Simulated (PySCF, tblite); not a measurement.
# C6H11N: Lewis adducts, NMR shifts

Wanted: Lewis adducts, NMR shifts for C6H11N (`C[C@@H]1CCC=NC1`).

Computed with tblite 0.8.0 and PySCF 2.14.0 and routines of our own; the level stands in each step. Atoms count from 0.

## 1. The starting structure

18 atoms, charge 0, multiplicity 1; geometry from: start built from the parent or by distance geometry.

## 2. Relaxing the molecule with GFN2-xTB

What the job is given:

```
{"job": {"kind": "relax", "xc": "GFN2-xTB", "basis": "xTB"}, "charge": 0, "multiplicity": 1}
C      2.038400     0.735100     0.063800
C      0.560500     0.423300    -0.297900
C     -0.277300     0.372800     0.983700
C     -1.738400     0.123600     0.577100
C     -1.869400    -0.893700    -0.506700
N     -0.921700    -1.353200    -1.253800
C      0.469100    -0.935200    -0.985300
H      2.649600     0.778300    -0.830800
H      2.103300     1.713200     0.553400
H      2.440800    -0.007600     0.752500
H      0.186200     1.191600    -0.955000
H     -0.237600     1.319500     1.530300
H      0.048100    -0.405300     1.674300
H     -2.296700    -0.254800     1.451800
H     -2.228300     1.048000     0.257400
H     -2.899600    -1.219300    -0.727200
H      0.955700    -1.718600    -0.377200
H      0.999800    -0.905000    -1.933600
```

Launch:

```sh
$ OMP_NUM_THREADS=1 python redox_run.py task.json out
```

The driver reads the jobs from task.json and runs them one after another.

Output:

```text
step      E/eV     max force
  0    -581.43176    2.227
  1    -581.50929    1.839
  2    -581.54338    0.419
  3    -581.55663    0.360
  4    -581.57128    0.189
  5    -581.57444    0.137
  6    -581.57787    0.127
  7    -581.57920    0.089
  8    -581.57985    0.053
  9    -581.58011    0.047
 10    -581.58038    0.048
 11    -581.58068    0.044
 12    -581.58095    0.039
 13    -581.58113    0.039
 14    -581.58128    0.040
 15    -581.58150    0.041
 16    -581.58184    0.058
 17    -581.58228    0.059
 18    -581.58271    0.050
 19    -581.58303    0.044
 20    -581.58326    0.045
 21    -581.58348    0.041
 22    -581.58375    0.051
 23    -581.58407    0.056
 24    -581.58450    0.060
 25    -581.58500    0.055
 26    -581.58551    0.050
 27    -581.58593    0.047
 28    -581.58622    0.046
 29    -581.58646    0.046
 30    -581.58670    0.039
 31    -581.58690    0.037
 32    -581.58705    0.025
 33    -581.58715    0.020
 34    -581.58721    0.016
 35    -581.58725    0.017
 36    -581.58729    0.017
 37    -581.58734    0.018
 38    -581.58740    0.020
 39    -581.58746    0.018
 40    -581.58751    0.018
 41    -581.58755    0.018
 42    -581.58759    0.015
 43    -581.58762    0.012
 44    -581.58764    0.010
 45    -581.58766    0.011
 46    -581.58767    0.010
 47    -581.58768    0.008
```

Hardware: 1 thread of Arm Neoverse V1, shared host.

Step by step: (not every step is listed)

| step | energy from step 0 (eV) | largest force (eV/Å) |
| --- | --- | --- |
| 0 | 0.0000 | 2.2274 |
| 1 | -0.0775 | 1.8392 |
| 2 | -0.1116 | 0.4189 |
| 3 | -0.1249 | 0.3597 |
| 4 | -0.1395 | 0.1895 |
| 5 | -0.1427 | 0.1374 |
| 6 | -0.1461 | 0.1271 |
| 7 | -0.1474 | 0.0887 |
| 8 | -0.1481 | 0.0530 |
| 11 | -0.1489 | 0.0436 |
| 14 | -0.1495 | 0.0402 |
| 17 | -0.1505 | 0.0590 |
| 20 | -0.1515 | 0.0447 |
| 23 | -0.1523 | 0.0564 |
| 26 | -0.1537 | 0.0496 |
| 29 | -0.1547 | 0.0459 |
| 32 | -0.1553 | 0.0245 |
| 35 | -0.1555 | 0.0166 |
| 38 | -0.1556 | 0.0200 |
| 41 | -0.1558 | 0.0180 |
| 42 | -0.1558 | 0.0152 |
| 43 | -0.1559 | 0.0123 |
| 44 | -0.1559 | 0.0105 |
| 45 | -0.1559 | 0.0107 |
| 46 | -0.1559 | 0.0103 |
| 47 | -0.1559 | 0.0085 |

Distances of close pairs at the start and the end, largest changes first:

| bond | before (Å) | after (Å) | change (Å) |
| --- | --- | --- | --- |
| N5–C6 | 1.477 | 1.438 | -0.039 |
| C4–N5 | 1.291 | 1.254 | -0.037 |
| C0–C1 | 1.553 | 1.524 | -0.029 |
| C1–H10 | 1.078 | 1.097 | +0.019 |
| C4–H15 | 1.103 | 1.086 | -0.017 |
| C3–H13 | 1.105 | 1.092 | -0.012 |
| C2–C3 | 1.537 | 1.527 | -0.010 |
| C3–C4 | 1.492 | 1.502 | +0.010 |

The end geometry stands in the next job.

## 3. Harmonic vibrations with GFN2-xTB

What the job is given:

```
{"job": {"kind": "ir", "xc": "GFN2-xTB", "basis": "xTB"}, "charge": 0, "multiplicity": 1}
C      2.031025     0.730619     0.083559
C      0.576527     0.431470    -0.259907
C     -0.303150     0.375525     0.989677
C     -1.753510     0.147810     0.570616
C     -1.835647    -0.925513    -0.477219
N     -0.893697    -1.394528    -1.160098
C      0.449060    -0.907065    -0.997168
H      2.642246     0.738483    -0.816411
H      2.115930     1.702586     0.565540
H      2.425690    -0.024455     0.760880
H      0.195763     1.223160    -0.916162
H     -0.210521     1.298406     1.566373
H      0.028368    -0.451306     1.623040
H     -2.371918    -0.132669     1.426050
H     -2.177277     1.065548     0.149811
H     -2.820748    -1.340329    -0.667326
H      1.005334    -1.686249    -0.462811
H      0.879006    -0.838859    -2.001761
```

Output:

```text
mode    cm-1     km/mol
  1     124.4      2.90
  2     187.9      2.27
  3     219.2      0.11
  4     301.4      0.26
  5     396.0      2.17
  6     424.0      2.86
  7     451.8      0.98
  8     499.8      4.20
  9     716.6      3.81
 10     802.5      1.89
 11     838.6      1.25
 12     906.5     16.72
 13     932.8      2.71
 14     955.4      1.21
 15     963.7      3.28
 16     982.5      6.82
 17    1033.0     28.02
 18    1080.9      0.79
 19    1088.9     12.44
 20    1121.3      1.16
 21    1145.9      0.96
 22    1163.7      2.08
 23    1208.9      1.97
 24    1235.8      4.33
 25    1284.5      3.22
 26    1294.2      3.45
 27    1319.5      8.22
 28    1322.7     15.42
 29    1334.5      1.94
 30    1361.4      0.03
 31    1415.4      2.35
 32    1456.0      6.69
 33    1463.0      3.19
 34    1494.7      0.19
 35    1502.6      2.06
 36    1502.9      2.56
 37    1756.6     91.93
 38    2913.7      2.88
 39    2926.4     54.82
 40    2937.2     23.71
 41    2948.7     40.86
 42    2964.8     78.10
 43    2973.4     27.83
 44    2979.8     62.21
 45    3010.3     72.15
 46    3024.4     49.99
 47    3026.9     45.93
 48    3034.5     31.23
ZPE 418.870  H(298)-E 439.444  G(298)-E 338.806 kJ/mol  S 337.54 J/(mol K)
```

The strongest bands and the atoms that carry them (share of the mass-weighted mode):

| cm⁻¹ | km/mol | atoms |
| --- | --- | --- |
| 1757 | 91.9 | C4 53 %, N5 44 % |
| 2926 | 54.8 | H10 69 %, H16 18 % |
| 2949 | 40.9 | H17 76 %, H16 19 % |
| 2965 | 78.1 | H11 52 %, H12 32 % |
| 2980 | 62.2 | H12 37 %, H11 30 %, H13 26 % |
| 3010 | 72.2 | H15 92 % |
| 3024 | 50.0 | H9 46 %, H8 45 % |
| 3027 | 45.9 | H9 34 %, H8 31 %, H7 27 % |

## 4. Geometry optimisation at PBE0-D3(BJ)/ma-def2-SVP

Settings changed since step 3:

```diff
@@ -1,2 +1,2 @@
-{"job": {"kind": "ir", "xc": "GFN2-xTB", "basis": "xTB"}, "charge": 0, "multiplicity": 1}
+{"job": {"xc": "PBE0", "basis": "ma-def2-SVP", "d3": "d3bj", "grid": 1, "kind": "geom"}, "charge": 0, "multiplicity": 1}
 C      2.031025     0.730619     0.083559
```

Output:

```text
step   0  E = -289.46513524  max force = 0.013431
step   1  E = -289.46712302  max force = 0.002519
step   2  E = -289.46716451  max force = 0.000171
step   3  E = -289.46716836  max force = 0.000084
optimisation converged
```

It took 51 s on 1 thread of Arm Neoverse V1, shared host; peak memory 0.75 GiB.

Step by step:

| step | energy from step 0 (eV) | largest force component (eV/Å) |
| --- | --- | --- |
| 0 | 0.0000 | 0.6907 |
| 1 | -0.0541 | 0.1295 |
| 2 | -0.0552 | 0.0088 |
| 3 | -0.0553 | 0.0043 |

Distances of close pairs at the start and the end, largest changes first:

| bond | before (Å) | after (Å) | change (Å) |
| --- | --- | --- | --- |
| C4–H15 | 1.086 | 1.103 | +0.017 |
| C0–H9 | 1.088 | 1.103 | +0.014 |
| C4–N5 | 1.254 | 1.268 | +0.014 |
| C0–H7 | 1.088 | 1.101 | +0.014 |
| C0–H8 | 1.088 | 1.101 | +0.013 |
| C2–H12 | 1.093 | 1.105 | +0.012 |
| C3–H14 | 1.095 | 1.106 | +0.011 |
| C3–H13 | 1.092 | 1.103 | +0.011 |

The end geometry stands in the next job.

| at the end point | value |
| --- | --- |
| point group (found at 0.08 Å tolerance) | C1 |
| rotational constants (GHz, main isotopes) | 4.625, 2.372, 1.688 |
| dipole moment (D) | 2.33 |

## 5. Single point (C₆H₁₁N): wB97X-D3(BJ)/ma-def2-SVP

Geometry: PBE0-D3(BJ)/ma-def2-SVP.

What the job is given:

```
{"job": {"kind": "sp", "xc": "wB97X", "basis": "ma-def2-SVP", "d3": "d3bj", "grid": 2}, "charge": 0, "multiplicity": 1}
C      2.040257     0.715604     0.067263
C      0.585264     0.418896    -0.256342
C     -0.304393     0.399806     0.982060
C     -1.749531     0.140735     0.581754
C     -1.857937    -0.916679    -0.482459
N     -0.913611    -1.399475    -1.178102
C      0.436092    -0.911147    -0.993147
H      2.664347     0.714399    -0.840344
H      2.151020     1.700054     0.548323
H      2.452753    -0.040224     0.756164
H      0.207728     1.214587    -0.927102
H     -0.217398     1.343673     1.544427
H      0.043697    -0.400946     1.659447
H     -2.365998    -0.160963     1.445246
H     -2.224519     1.061790     0.194572
H     -2.867646    -1.315369    -0.676355
H      0.999312    -1.701326    -0.459955
H      0.905525    -0.849620    -1.989853
```

Output:

```text
coarse grid: 14400 points
cycle   1  E = -289.8870627468  dE =  1.142e+00  |g| = 3.608e-01  |ddm| = 5.143e+00
cycle   2  E = -289.8995936075  dE = -1.253e-02  |g| = 3.595e-01  |ddm| = 1.301e+00
cycle   3  E = -289.9257163472  dE = -2.612e-02  |g| = 5.214e-02  |ddm| = 5.596e-01
cycle   4  E = -289.9265230718  dE = -8.067e-04  |g| = 1.811e-02  |ddm| = 1.219e-01
cycle   5  E = -289.9266149742  dE = -9.190e-05  |g| = 4.648e-03  |ddm| = 4.900e-02
cycle   6  E = -289.9266235239  dE = -8.550e-06  |g| = 1.386e-03  |ddm| = 1.425e-02
final grid: 137336 points
cycle   7  E = -289.9564518637  dE = -2.053e-05  |g| = 2.092e-03  |ddm| = 3.911e-02
cycle   8  E = -289.9564525832  dE = -7.195e-07  |g| = 1.453e-03  |ddm| = 7.316e-03
cycle   9  E = -289.9564530796  dE = -4.964e-07  |g| = 2.907e-04  |ddm| = 2.789e-03
cycle  10  E = -289.9564530956  dE = -1.597e-08  |g| = 1.881e-04  |ddm| = 8.713e-04
cycle  11  E = -289.9564531036  dE = -7.976e-09  |g| = 2.009e-05  |ddm| = 3.594e-04
converged SCF energy = -289.9564531036
```

Run time: 11 s. Hardware: 1 thread of Arm Neoverse V1, shared host; peak memory 0.94 GiB.

## 6. Optimising the geometry with GFN2-xTB

This step treats C6H12N−, `C[C@@H]1CCC[N-]C1`.

What the job is given:

```
{"job": {"kind": "relax", "xc": "GFN2-xTB", "basis": "xTB"}, "charge": -1, "multiplicity": 1}
C      2.056500     0.709500     0.062000
C      0.574500     0.427600    -0.279400
C     -0.286900     0.392200     0.985300
C     -1.752000     0.155400     0.561200
C     -1.861200    -0.920500    -0.471100
N     -0.924600    -1.401200    -1.186900
C      0.436500    -0.905300    -1.004200
H      2.675800     0.723400    -0.835300
H      2.160000     1.693200     0.547100
H      2.443400    -0.042900     0.761500
H      0.200800     1.210600    -0.934000
H     -0.225900     1.337000     1.544300
H      0.032500    -0.398600     1.676000
H     -2.358600    -0.162900     1.436400
H     -2.232000     1.078700     0.195100
H     -2.874000    -1.313500    -0.655400
H      1.000500    -1.695200    -0.457000
H      0.902000    -0.861000    -1.993300
H     -1.683400    -1.641800     0.332100
```

Output:

```text
step      E/eV     max force
  0    -596.55073   11.554
  1    -597.97221    4.335
  2    -598.50170    2.685
  3    -599.01820    1.687
  4    -599.11215    1.035
  5    -599.20643    0.867
  6    -599.25010    0.740
  7    -599.30466    0.502
  8    -599.32894    0.415
  9    -599.35369    0.461
 10    -599.36944    0.341
 11    -599.38310    0.329
 12    -599.39405    0.255
 13    -599.40317    0.269
 14    -599.40960    0.214
 15    -599.41448    0.144
 16    -599.41806    0.150
 17    -599.42110    0.136
 18    -599.42394    0.135
 19    -599.42653    0.113
 20    -599.42859    0.104
 21    -599.43009    0.091
 22    -599.43120    0.077
 23    -599.43204    0.077
 24    -599.43270    0.070
 25    -599.43328    0.065
 26    -599.43387    0.070
 27    -599.43453    0.062
 28    -599.43514    0.053
 29    -599.43558    0.047
 30    -599.43584    0.034
 31    -599.43604    0.033
 32    -599.43622    0.037
 33    -599.43639    0.039
 34    -599.43651    0.025
 35    -599.43660    0.025
 36    -599.43670    0.027
 37    -599.43685    0.039
 38    -599.43710    0.046
 39    -599.43742    0.041
 40    -599.43776    0.039
 41    -599.43809    0.038
 42    -599.43839    0.041
 43    -599.43867    0.038
 44    -599.43889    0.025
 45    -599.43903    0.028
 46    -599.43913    0.023
 47    -599.43920    0.017
 48    -599.43925    0.015
 49    -599.43928    0.013
 50    -599.43930    0.010
```

The steps of the relaxation: (not every step is listed)

| step | energy from step 0 (eV) | largest force (eV/Å) |
| --- | --- | --- |
| 0 | 0.0000 | 11.5543 |
| 1 | -1.4215 | 4.3354 |
| 2 | -1.9510 | 2.6851 |
| 3 | -2.4675 | 1.6867 |
| 4 | -2.5614 | 1.0354 |
| 5 | -2.6557 | 0.8669 |
| 6 | -2.6994 | 0.7403 |
| 7 | -2.7539 | 0.5018 |
| 8 | -2.7782 | 0.4149 |
| 11 | -2.8324 | 0.3290 |
| 14 | -2.8589 | 0.2145 |
| 17 | -2.8704 | 0.1357 |
| 20 | -2.8779 | 0.1041 |
| 23 | -2.8813 | 0.0767 |
| 26 | -2.8831 | 0.0696 |
| 29 | -2.8848 | 0.0467 |
| 32 | -2.8855 | 0.0369 |
| 35 | -2.8859 | 0.0252 |
| 38 | -2.8864 | 0.0465 |
| 41 | -2.8874 | 0.0383 |
| 44 | -2.8882 | 0.0249 |
| 45 | -2.8883 | 0.0280 |
| 46 | -2.8884 | 0.0230 |
| 47 | -2.8885 | 0.0170 |
| 48 | -2.8885 | 0.0150 |
| 49 | -2.8886 | 0.0134 |
| 50 | -2.8886 | 0.0100 |

Close pairs (by a distance rule), those that changed most:

| bond | before (Å) | after (Å) | change (Å) |
| --- | --- | --- | --- |
| C4–N5 | 1.273 | 1.401 | +0.128 |
| C3–C4 | 1.495 | 1.567 | +0.072 |
| N5–C6 | 1.460 | 1.400 | -0.060 |
| C4–H18 | 1.094 | 1.149 | +0.055 |
| C1–C6 | 1.523 | 1.572 | +0.049 |
| C6–H16 | 1.114 | 1.149 | +0.034 |
| C0–C1 | 1.547 | 1.525 | -0.022 |
| C2–C3 | 1.544 | 1.523 | -0.021 |

The final coordinates are the input of the step that follows.

## 7. Infrared spectrum with GFN2-xTB

What the job is given:

```
{"job": {"kind": "ir", "xc": "GFN2-xTB", "basis": "xTB"}, "charge": -1, "multiplicity": 1}
C      2.037291     0.690834     0.083571
C      0.571784     0.472316    -0.276862
C     -0.308481     0.440943     0.969035
C     -1.752354     0.159336     0.575658
C     -1.789374    -1.145810    -0.290188
N     -0.988643    -1.097563    -1.439049
C      0.340490    -0.869517    -1.062853
H      2.649526     0.729847    -0.817811
H      2.180010     1.622818     0.639352
H      2.395652    -0.132754     0.702208
H      0.233442     1.290529    -0.924360
H     -0.225134     1.386351     1.534095
H      0.042678    -0.365129     1.625241
H     -2.383980     0.062382     1.470504
H     -2.134866     0.986285    -0.029309
H     -2.836015    -1.336184    -0.580776
H      0.778518    -1.678808    -0.375325
H      0.976763    -0.849456    -1.963481
H     -1.503272    -1.981793     0.444770
```

Output:

```text
mode    cm-1     km/mol
  1     153.9      0.15
  2     201.0      0.93
  3     245.8      3.12
  4     292.0      1.21
  5     358.2     11.97
  6     407.9      1.98
  7     438.1      4.30
  8     453.0      3.00
  9     583.1      2.63
 10     788.0     51.39
 11     814.7     34.22
 12     854.6     24.72
 13     908.4      5.48
 14     934.4     11.69
 15     967.8     67.09
 16     997.4     12.28
 17    1007.9     46.45
 18    1054.3    131.72
 19    1066.6     32.88
 20    1109.8     96.96
 21    1124.1     42.41
 22    1129.0     29.42
 23    1146.2     50.34
 24    1202.3     14.11
 25    1259.0      4.87
 26    1267.3      9.94
 27    1293.1     16.82
 28    1310.5      2.28
 29    1318.5     10.43
 30    1321.8     34.10
 31    1342.5    109.30
 32    1368.6     11.95
 33    1393.0      0.16
 34    1465.1     34.46
 35    1468.5     39.94
 36    1486.0      9.88
 37    1502.2      4.64
 38    1511.8      0.29
 39    1515.1      0.59
 40    2165.8    119.71
 41    2254.7    815.36
 42    2777.8    266.08
 43    2810.8    318.61
 44    2817.1    135.87
 45    2845.6    248.81
 46    2903.8     17.61
 47    2908.1    156.50
 48    2923.2    150.80
 49    2946.1    138.75
 50    2985.7    108.38
 51    2994.8     66.08
ZPE 433.018  H(298)-E 453.966  G(298)-E 352.953 kJ/mol  S 338.80 J/(mol K)
```

Which atoms move in the most intense modes:

| cm⁻¹ | km/mol | atoms |
| --- | --- | --- |
| 2255 | 815.4 | H16 50 %, H18 45 % |
| 2778 | 266.1 | H11 89 % |
| 2811 | 318.6 | H17 62 %, H15 31 % |
| 2817 | 135.9 | H15 59 %, H17 30 % |
| 2846 | 248.8 | H13 87 % |
| 2908 | 156.5 | H10 67 %, H12 21 % |
| 2923 | 150.8 | H8 87 % |
| 2946 | 138.8 | H14 91 % |

## 8. Geometry optimisation at PBE0-D3(BJ)/ma-def2-SVP

This step treats C₆H₁₂N−, `C[C@@H]1CCC[N-]C1`.

Settings changed since step 7:

```diff
@@ -1,2 +1,2 @@
-{"job": {"kind": "ir", "xc": "GFN2-xTB", "basis": "xTB"}, "charge": -1, "multiplicity": 1}
+{"job": {"xc": "PBE0", "basis": "ma-def2-SVP", "d3": "d3bj", "grid": 1, "kind": "geom"}, "charge": -1, "multiplicity": 1}
 C      2.037291     0.690834     0.083571
```

Output:

```text
step   0  E = -290.04585360  max force = 0.014276
step   1  E = -290.04770111  max force = 0.002733
step   2  E = -290.04774739  max force = 0.000563
step   3  E = -290.04775042  max force = 0.000309
optimisation converged
```

Wall time 57 s (1 thread of Arm Neoverse V1, shared host); peak memory 0.79 GiB.

Along the way:

| step | energy from step 0 (eV) | largest force component (eV/Å) |
| --- | --- | --- |
| 0 | 0.0000 | 0.7341 |
| 1 | -0.0503 | 0.1405 |
| 2 | -0.0515 | 0.0290 |
| 3 | -0.0516 | 0.0159 |

Close pairs (by a distance rule), those that changed most:

| bond | before (Å) | after (Å) | change (Å) |
| --- | --- | --- | --- |
| C3–C4 | 1.567 | 1.546 | -0.021 |
| C1–C6 | 1.572 | 1.554 | -0.018 |
| C0–H7 | 1.090 | 1.104 | +0.014 |
| C0–H9 | 1.091 | 1.105 | +0.014 |
| C2–H12 | 1.097 | 1.110 | +0.013 |
| C3–H14 | 1.094 | 1.106 | +0.012 |
| C3–H13 | 1.100 | 1.111 | +0.011 |
| C0–H8 | 1.094 | 1.106 | +0.011 |

The end geometry stands in the next job.

| at the end point | value |
| --- | --- |
| point group (found at 0.08 Å tolerance) | C1 |
| rotational constants (GHz, main isotopes) | 4.465, 2.302, 1.669 |

(Continued in part 2 of 4.)
